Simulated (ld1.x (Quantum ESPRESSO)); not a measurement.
**Pseudopotential generation for Br: TM, PBE**

Do these settings give a usable potential? It is generated, then checked for transferability, scattering, ghosts and hardness.

Program: ld1.x (Quantum ESPRESSO) 7.5. Reference atom: PBE, scalar-relativistic, spherical and spin-unpolarised. All values are calculated.

### Step 1. Settings

The settings as typed:

```json
{"element": "bromine (Br, Z = 35)", "type": "norm-conserving Troullier–Martins (Kleinman–Bylander form)", "frozen core": "[Ar]", "valence charge": "17", "reference configuration": "3d10 4s1.75 4p5.25", "partial waves": "4s (bound): rc 1.20 bohr; 4p (bound): rc 1.20 bohr; 3d (bound): rc 0.95 bohr", "local potential": "all-electron potential smoothed inside 0.90 bohr (lloc = -1)", "core correction": "not asked for"}
```

The nodes and maxima of the atom's own shells, from an earlier all-electron run, set the scale for the radii.

All-electron outer shells of the reference configuration (PBE, scalar-relativistic, ld1.x):

```json
{"shell": "3s", "level (eV)": "-238.48", "outermost node (bohr)": "0.23", "outermost maximum (bohr)": "0.48"}
{"shell": "3p", "level (eV)": "-173.89", "outermost node (bohr)": "0.21", "outermost maximum (bohr)": "0.48"}
{"shell": "3d", "level (eV)": "-67.11", "outermost node (bohr)": "–", "outermost maximum (bohr)": "0.43"}
{"shell": "4s", "level (eV)": "-20.34", "outermost node (bohr)": "0.67", "outermost maximum (bohr)": "1.41"}
{"shell": "4p", "level (eV)": "-8.01", "outermost node (bohr)": "0.70", "outermost maximum (bohr)": "1.66"}
```

### Step 2. Generation

Br.in reads:

```
 &input
   title='Br', zed=35., rel=1, dft='PBE', iswitch=3,
   config='[Ar] 3d10 4s1.75 4p5.25',
   nld=3, rlderiv=1.30, eminld=-7.0, emaxld=5.0, deld=0.02
 /
 &inputp
   pseudotype=2, tm=.true., lloc=-1, rcloc=0.90,
   nlcc=.false.,
   file_pseudopw='Br.UPF', file_wfcaegen='ae.wfc', file_wfcncgen='nc.wfc', file_beta='beta', file_chi='chi'
 /
3
4S  1  0   1.75   0.00  1.20  1.20  0.0
4P  2  1   5.25   0.00  1.20  1.20  0.0
3D  3  2  10.00   0.00  0.95  0.95  0.0
 &test
   configts(1)='3d10 4s1.75 4p5.25'
 /
```

Launch:

```sh
$ ld1.x < Br.in > Br.out
```

The output, Br.out (without the banner and most projector matrices):

```text
     Program LD1 v.7.5
     --------------------------- All-electron run ----------------------------

     Br
     scalar relativistic calculation

     atomic number is 35.00
     dft =PBE   lsd =0 sic =0 latt =0  beta=0.20 tr2=1.0E-14
     Exchange-correlation= PBE
                           (   1   4   3   4   0   0   0)
     mesh =1213 r(mesh) =  98.95369 a.u. xmin = -7.00 dx = 0.01250
     1 Ry =  13.60569312 eV, c = 137.03599908

     n l     nl                  e(Ry)          e(Ha)          e(eV)
     1 0     1S 1( 2.00)      -978.8945      -489.4472    -13318.5380
     2 0     2S 1( 2.00)      -127.4099       -63.7050     -1733.5001
     2 1     2P 1( 6.00)      -112.3762       -56.1881     -1528.9556
     3 0     3S 1( 2.00)       -17.5278        -8.7639      -238.4776
     3 1     3P 1( 6.00)       -12.7809        -6.3904      -173.8925
     3 2     3D 1(10.00)        -4.9326        -2.4663       -67.1111
     4 0     4S 1( 1.75)        -1.4947        -0.7474       -20.3365
     4 1     4P 1( 5.25)        -0.5889        -0.2945        -8.0125

     final scf error:  1.0E-14 reached in  35 iterations

     Etot =   -5212.603557 Ry,   -2606.301778 Ha,  -70921.084364 eV

     Ekin =    5325.372720 Ry,    2662.686360 Ha,   72455.386997 eV
     Encl =  -12568.317281 Ry,   -6284.158641 Ha, -171000.668005 eV
     Eh   =    2214.493521 Ry,    1107.246760 Ha,   30129.719266 eV
     Exc  =    -184.152516 Ry,     -92.076258 Ha,   -2505.522622 eV

     normalization and overlap integrals

     s(1S/1S) =  1.000000  <r> =   0.0427  <r2> =    0.0025  r(max) =   0.0279
     s(2S/2S) =  1.000000  <r> =   0.1895  <r2> =    0.0424  r(max) =   0.1584
     s(2P/2P) =  1.000000  <r> =   0.1654  <r2> =    0.0335  r(max) =   0.1280
     s(3S/3S) =  1.000000  <r> =   0.5514  <r2> =    0.3498  r(max) =   0.4817
     s(3P/3P) =  1.000000  <r> =   0.5641  <r2> =    0.3727  r(max) =   0.4817
     s(3D/3D) =  1.000000  <r> =   0.5902  <r2> =    0.4323  r(max) =   0.4305
     s(4S/4S) =  1.000000  <r> =   1.6716  <r2> =    3.2076  r(max) =   1.4115
     s(4P/4P) =  1.000000  <r> =   2.0961  <r2> =    5.1845  r(max) =   1.6606

     ------------------------ End of All-electron run ------------------------

     --------------------- Generating NC pseudopotential ---------------------

      Generating local potential from pseudized AE potential:
      Matching radius rcloc =   0.9000

      Local pseudo, rcloc= 0.900 Estimated cut-off energy=    30.30 Ry

      Wfc   4S  rcut= 1.215  Using Troullier-Martins method

      Wfc   4P  rcut= 1.215  Using Troullier-Martins method

      Wfc   3D  rcut= 0.946  Using Troullier-Martins method

     ------------------- End of pseudopotential generation -------------------

     [... the all-electron block is printed once more ...]


     Computing logarithmic derivative in   1.30138
     Computing logarithmic derivative in   1.30138
     Computing the partial wave expansion
     R is outside the sphere for l=    0 j= 0.00
     R is outside the sphere for l=    1 j= 0.00
     R is outside the sphere for l=    2 j= 0.00

     ---------------------- Testing the pseudopotential ----------------------

     Br
     scalar relativistic calculation

     atomic number is 35.00   valence charge is 17.00
     dft =PBE   lsd =0 sic =0 latt =0  beta=0.20 tr2=1.0E-14
     mesh =1213 r(mesh) =  98.95369 xmin = -7.00 dx = 0.01250

     n l     nl             e AE (Ry)        e PS (Ry)    De AE-PS (Ry)
     3 2     3D   1(10.00)       -4.93258       -4.93262        0.00005
     1 0     4S   1( 1.75)       -1.49471       -1.49471        0.00000
     2 1     4P   1( 5.25)       -0.58891       -0.58889       -0.00002

     eps = 8.4E-15  iter = 11

     Etot =   -5212.603557 Ry,   -2606.301778 Ha,  -70921.084364 eV
     Etotps =  -299.588761 Ry,    -149.794380 Ha,   -4076.112744 eV

     Ekin =     351.656201 Ry,     175.828101 Ha,    4784.526356 eV
     Encl =    -732.942651 Ry,    -366.471326 Ha,   -9972.192790 eV
     Ehrt =     253.777375 Ry,     126.888688 Ha,    3452.817091 eV
     Ecxc =     -30.841677 Ry,     -15.420838 Ha,    -419.622390 eV
     Epseu=    -141.238009 Ry,     -70.619005 Ha,   -1921.641011 eV

     ---------------------- End of pseudopotential test ----------------------
```

It took 1.8 s on 1 thread of Neoverse-V1, shared host. This counts the later configuration tests of the new file too.

Partial waves on a coarse radial grid (AE all-electron, PS pseudo):

| r (bohr) | 4p AE | 4p PS |
| --- | --- | --- |
| 0.060 | 0.1648 | 0.0056 |
| 0.120 | 0.1933 | 0.0217 |
| 0.180 | 0.0600 | 0.0465 |
| 0.240 | -0.1108 | 0.0770 |
| 0.300 | -0.2461 | 0.1100 |
| 0.360 | -0.3215 | 0.1422 |
| 0.420 | -0.3387 | 0.1712 |
| 0.480 | -0.3092 | 0.1958 |
| 0.540 | -0.2469 | 0.2162 |
| 0.600 | -0.1639 | 0.2340 |
| 0.660 | -0.0700 | 0.2512 |
| 0.720 | 0.0279 | 0.2704 |
| 0.780 | 0.1247 | 0.2942 |
| 0.840 | 0.2170 | 0.3244 |
| 0.900 | 0.3028 | 0.3624 |
| 0.960 | 0.3809 | 0.4083 |
| 1.020 | 0.4507 | 0.4601 |
| 1.080 | 0.5120 | 0.5140 |
| 1.140 | 0.5652 | 0.5653 |
| 1.200 | 0.6105 | 0.6105 |
| 1.260 | 0.6485 | 0.6485 |
| 1.320 | 0.6795 | 0.6795 |
| 1.380 | 0.7042 | 0.7042 |
| 1.440 | 0.7230 | 0.7230 |
| 1.500 | 0.7366 | 0.7366 |
| 1.560 | 0.7455 | 0.7455 |

### Step 3. Transferability test

Br.test.in reads:

```
 &input
   title='Br', zed=35., rel=1, dft='PBE', iswitch=2,
   config='[Ar] 3d10 4s1.75 4p5.25'
 /
 &test
   file_pseudo='Br.UPF', nconf=8,
   configts(1)='3d10 4s1.75 4p5.25',
   configts(2)='3d10 4s2 4p5',
   configts(3)='3d10 4s2 4p4',
   configts(4)='3d10 4s2 4p3',
   configts(5)='3d10 4s2 4p4.5',
   configts(6)='3d10 4s2 4p5.3',
   configts(7)='3d10 4s2 4p1',
   configts(8)='3d10 4s2 4p2'
 /
```

Launch:

```sh
$ ld1.x < Br.test.in > Br.test.out
```

Br.test.out, the pseudopotential blocks:

```text
     ---------------------- Testing the pseudopotential ----------------------

     Br
     scalar relativistic calculation

     atomic number is 35.00   valence charge is 17.00
     dft =PBE   lsd =0 sic =0 latt =0  beta=0.20 tr2=1.0E-14
     mesh =1213 r(mesh) =  98.95369 xmin = -7.00 dx = 0.01250

     n l     nl             e AE (Ry)        e PS (Ry)    De AE-PS (Ry)
     3 2     3D   1(10.00)       -4.93258       -4.93262        0.00005
     1 0     4S   1( 1.75)       -1.49471       -1.49471        0.00000
     2 1     4P   1( 5.25)       -0.58891       -0.58889       -0.00002

     eps = 7.7E-15  iter = 15

     Etot =   -5212.603556 Ry,   -2606.301778 Ha,  -70921.084358 eV
     Etotps =  -299.588761 Ry,    -149.794380 Ha,   -4076.112744 eV

     Ekin =     351.656201 Ry,     175.828101 Ha,    4784.526357 eV
     Encl =    -732.942651 Ry,    -366.471326 Ha,   -9972.192790 eV
     Ehrt =     253.777375 Ry,     126.888688 Ha,    3452.817091 eV
     Ecxc =     -30.841677 Ry,     -15.420838 Ha,    -419.622390 eV
     Epseu=    -141.238009 Ry,     -70.619005 Ha,   -1921.641011 eV

     ---------------------- End of pseudopotential test ----------------------

     ---------------------- Testing the pseudopotential ----------------------

     Br
     [...]
     n l     nl             e AE (Ry)        e PS (Ry)    De AE-PS (Ry)
     3 2     3D   1(10.00)       -4.90371       -4.90600        0.00229
     1 0     4S   1( 2.00)       -1.47984       -1.48021        0.00037
     2 1     4P   1( 5.00)       -0.57767       -0.57783        0.00016

     eps = 1.7E-15  iter = 22

     Etot =   -5212.829535 Ry,   -2606.414768 Ha,  -70924.158959 eV
     Etotps =  -299.814788 Ry,    -149.907394 Ha,   -4079.187996 eV
     dEtot_ae =      -0.225979 Ry
     dEtot_ps =      -0.226027 Ry,   Delta E=       0.000048 Ry

     [...]
     ---------------------- End of pseudopotential test ----------------------

     ---------------------- Testing the pseudopotential ----------------------

     Br
     [...]
     n l     nl             e AE (Ry)        e PS (Ry)    De AE-PS (Ry)
     3 2     3D   1(10.00)       -5.72681       -5.71477       -0.01203  !
     1 0     4S   1( 2.00)       -2.23398       -2.23192       -0.00207
     2 1     4P   1( 4.00)       -1.28406       -1.28276       -0.00130

     eps = 2.3E-15  iter = 20

     Etot =   -5211.906836 Ry,   -2605.953418 Ha,  -70911.604995 eV
     Etotps =  -298.892397 Ry,    -149.446198 Ha,   -4066.638225 eV
     dEtot_ae =       0.696720 Ry
     dEtot_ps =       0.696364 Ry,   Delta E=       0.000356 Ry

     [...]
     ---------------------- End of pseudopotential test ----------------------

     ---------------------- Testing the pseudopotential ----------------------

     Br
     [...]
     n l     nl             e AE (Ry)        e PS (Ry)    De AE-PS (Ry)
     3 2     3D   1(10.00)       -6.67274       -6.64093       -0.03181  !
     1 0     4S   1( 2.00)       -3.07502       -3.06883       -0.00620  !
     2 1     4P   1( 3.00)       -2.07453       -2.07085       -0.00367

     eps = 6.6E-15  iter = 33

     Etot =   -5210.233974 Ry,   -2605.116987 Ha,  -70888.844544 eV
     Etotps =  -297.221701 Ry,    -148.610851 Ha,   -4043.907255 eV
     dEtot_ae =       2.369583 Ry
     dEtot_ps =       2.367060 Ry,   Delta E=       0.002523 Ry

     [...]
     ---------------------- End of pseudopotential test ----------------------

     ---------------------- Testing the pseudopotential ----------------------

     Br
     [...]
     n l     nl             e AE (Ry)        e PS (Ry)    De AE-PS (Ry)
     3 2     3D   1(10.00)       -5.29816       -5.29411       -0.00406
     1 0     4S   1( 2.00)       -1.84438       -1.84376       -0.00062
     2 1     4P   1( 4.50)       -0.91887       -0.91844       -0.00042

     eps = 7.1E-15  iter = 22

     Etot =   -5212.456550 Ry,   -2606.228275 Ha,  -70919.084238 eV
     Etotps =  -299.441787 Ry,    -149.720894 Ha,   -4074.113068 eV
     dEtot_ae =       0.147006 Ry
     dEtot_ps =       0.146973 Ry,   Delta E=       0.000033 Ry

     [...]
     ---------------------- End of pseudopotential test ----------------------

     ---------------------- Testing the pseudopotential ----------------------

     Br
     [...]
     n l     nl             e AE (Ry)        e PS (Ry)    De AE-PS (Ry)
     3 2     3D   1(10.00)       -4.68571       -4.69097        0.00525  !
     1 0     4S   1( 2.00)       -1.27532       -1.27608        0.00076
     2 1     4P   1( 5.30)       -0.38640       -0.38676        0.00036

     eps = 2.9E-15  iter = 20

     Etot =   -5212.973845 Ry,   -2606.486922 Ha,  -70926.122387 eV
     Etotps =  -299.959206 Ry,    -149.979603 Ha,   -4081.152905 eV
     dEtot_ae =      -0.370288 Ry
     dEtot_ps =      -0.370445 Ry,   Delta E=       0.000157 Ry

     [...]
     ---------------------- End of pseudopotential test ----------------------

     ---------------------- Testing the pseudopotential ----------------------

     Br
     [...]
     n l     nl             e AE (Ry)        e PS (Ry)    De AE-PS (Ry)
     3 2     3D   1(10.00)       -8.86124       -8.79681       -0.06442  !
     1 0     4S   1( 2.00)       -4.94764       -4.93284       -0.01480  !
     2 1     4P   1( 1.00)       -3.84312       -3.84071       -0.00241

     eps = 9.2E-16  iter = 20

     Etot =   -5204.353576 Ry,   -2602.176788 Ha,  -70808.837653 eV
     Etotps =  -291.349780 Ry,    -145.674890 Ha,   -3964.015698 eV
     dEtot_ae =       8.249981 Ry
     dEtot_ps =       8.238981 Ry,   Delta E=       0.011000 Ry

     [...]
     ---------------------- End of pseudopotential test ----------------------

     ---------------------- Testing the pseudopotential ----------------------

     Br
     [...]
     n l     nl             e AE (Ry)        e PS (Ry)    De AE-PS (Ry)
     3 2     3D   1(10.00)       -7.72172       -7.66888       -0.05284  !
     1 0     4S   1( 2.00)       -3.98388       -3.97259       -0.01129  !
     2 1     4P   1( 2.00)       -2.93163       -2.92612       -0.00551  !

     eps = 6.7E-15  iter = 23

     Etot =   -5207.736308 Ry,   -2603.868154 Ha,  -70854.862071 eV
     Etotps =  -294.728365 Ry,    -147.364182 Ha,   -4009.983685 eV
     dEtot_ae =       4.867248 Ry
     dEtot_ps =       4.860396 Ry,   Delta E=       0.006852 Ry

     [...]
     ---------------------- End of pseudopotential test ----------------------
```

Excitation and ionisation energies from 3d10 4s1.75 4p5.25, with the error of the potential.

```tsv
valence configuration	charge	ΔE all-electron (eV)	error AE − PS (meV)
3d10 4s2 4p5	0	-3.075	+0.7
3d10 4s2 4p4	+1	9.479	+4.8
3d10 4s2 4p3	+2	32.240	+34
3d10 4s2 4p4.5	+0.5	2.000	+0.4
3d10 4s2 4p5.3	-0.3	-5.038	+2.1
3d10 4s2 4p1	+4	112.247	+150
3d10 4s2 4p2	+3	66.222	+93
```

### Step 4. Logarithmic derivatives

Taken from the files of the generation run. The phase is arctan(r·u′/u) with u = r·R, unwrapped, with energies in Ry. A pole is an energy at which the radial function vanishes at the test radius. The pseudo phase is shifted by a multiple of π to meet the all-electron one at the reference energy. Levels narrower than the energy grid can be missing from the poles. The last column is the largest difference on the grid between −1 and +1 Ry.

| channel | radius (bohr) | reference (Ry) | poles AE | poles PS | window around the reference with phases within 0.05 rad (Ry) | largest difference near zero (rad) |
| --- | --- | --- | --- | --- | --- | --- |
| s | 1.30 | -1.49 | none | none | the whole range | 0.010 |
| p | 1.30 | -0.59 | none | 1.82 | below 0.4 | 0.164 |
| d | 1.30 | -4.93 | -4.41 | -4.41 | below 2.8 | 0.015 |

Phases (rad) along the scan:

| E (Ry) | p AE | p PS | s AE | s PS |
| --- | --- | --- | --- | --- |
| -7.00 | 1.275 | 1.241 | 1.194 | 1.196 |
| -6.48 | 1.260 | 1.227 | 1.170 | 1.172 |
| -5.96 | 1.243 | 1.212 | 1.143 | 1.144 |
| -5.44 | 1.224 | 1.195 | 1.111 | 1.111 |
| -4.92 | 1.204 | 1.176 | 1.073 | 1.072 |
| -4.40 | 1.180 | 1.154 | 1.027 | 1.026 |
| -3.88 | 1.153 | 1.129 | 0.970 | 0.969 |
| -3.36 | 1.121 | 1.099 | 0.898 | 0.897 |
| -2.84 | 1.083 | 1.065 | 0.805 | 0.804 |
| -2.32 | 1.037 | 1.023 | 0.684 | 0.683 |
| -1.80 | 0.981 | 0.971 | 0.523 | 0.523 |
| -1.28 | 0.910 | 0.906 | 0.313 | 0.313 |
| -0.76 | 0.820 | 0.819 | 0.054 | 0.053 |
| -0.24 | 0.702 | 0.699 | -0.230 | -0.234 |
| 0.28 | 0.546 | 0.514 | -0.499 | -0.506 |
| 0.80 | 0.343 | 0.179 | -0.721 | -0.732 |
| 1.32 | 0.090 | -0.558 | -0.894 | -0.907 |
| 1.84 | -0.191 | -1.607 | -1.024 | -1.039 |
| 2.36 | -0.462 | -2.240 | -1.123 | -1.140 |
| 2.88 | -0.690 | -2.675 | -1.200 | -1.218 |
| 3.40 | -0.868 | -3.055 | -1.261 | -1.280 |
| 3.92 | -1.002 | -3.387 | -1.310 | -1.331 |
| 4.44 | -1.105 | -3.656 | -1.351 | -1.373 |
| 4.96 | -1.185 | -3.862 | -1.385 | -1.408 |

### Step 5. Plane-wave convergence, by spherical Bessel functions

This step uses the generator's waves and projectors in a separate script. Basis: spherical Bessel functions vanishing at 20 bohr, q² up to the cutoff; potential fixed at the reference.

All-electron valence levels (Ry): 4s -1.4947, 4p -0.5889, 3d -4.9326. The lowest levels of each channel (Ry) by cutoff; the last column sums, over occupied levels, occupation times the distance from the level at 400 Ry. A positive value at high cutoff is not a bound level.

| cutoff (Ry) | s #1 | s #2 | p #1 | d #1 | f #1 | Σ f·Δε (mRy) |
| --- | --- | --- | --- | --- | --- | --- |
| 8 | -1.3763 | -0.0332 | -0.5477 | 0.0696 | 0.1179 | 50438.3 |
| 25 | -2.3301 | -1.3450 | -0.5696 | 0.0223 | 0.1179 | 49906.3 |
| 50 | -9.4850 | -1.4905 | -0.5750 | -0.4803 | 0.1179 | 44596.1 |
| 100 | -10.8069 | -1.4939 | -0.5881 | -2.2709 | 0.1179 | 26615.6 |
| 180 | -10.8587 | -1.4946 | -0.5887 | -4.6747 | 0.1179 | 2572.9 |
| 300 | -10.8595 | -1.4947 | -0.5889 | -4.9316 | 0.1179 | 3.7 |
| 400 | -10.8595 | -1.4947 | -0.5889 | -4.9319 | 0.1179 | 0.0 |

The sum stays within 10 mRy from 300 Ry and within 1 mRy only somewhere over 300 Ry. The sum leaves out empty levels, which can need more. Ghost test: ghost state, bound below the all-electron valence or empty levels of the same l: s at -147.8 eV.

### Step 6. Outcome

| quantity | value |
| --- | --- |
| cutoffs for 10 and 1 mRy, occupied levels | 300 Ry and over 300 Ry |
| bound ghosts | s at -147.75 eV |
| largest test error (AE − PS) | +150 meV, for 3d10 4s2 4p1 |
| largest phase difference near zero energy, channels read | 0.164 rad |

**Reading.** A bound ghost (s) makes it unfit for use: electrons can fall into a state that the atom doesn't have. The worst unpolarised test, 3d10 4s2 4p1, is off by 150 meV on 112.2 eV; by total energies transferability rates as fair for so large an energy. That test lies far up in energy; among those under 40 eV, nearer to bonding, the largest error is 34 meV. By its cutoff, 300 Ry for the looser tolerance, it is very hard. The tighter tolerance needs over 300 Ry, and converged work needs a cutoff nearer that. The slowest occupied level is 3d: taken alone it needs 300 Ry to come within 1 mRy, against 100 Ry for 4s. Near zero energy the largest phase difference among the channels read is 0.16 rad, in the p channel. The pseudo curves have a pole with no partner nearby in the atom's: p at 1.82 Ry. At positive energy that is a spurious or a displaced resonance. All of this concerns the isolated atom, not yet a solid.
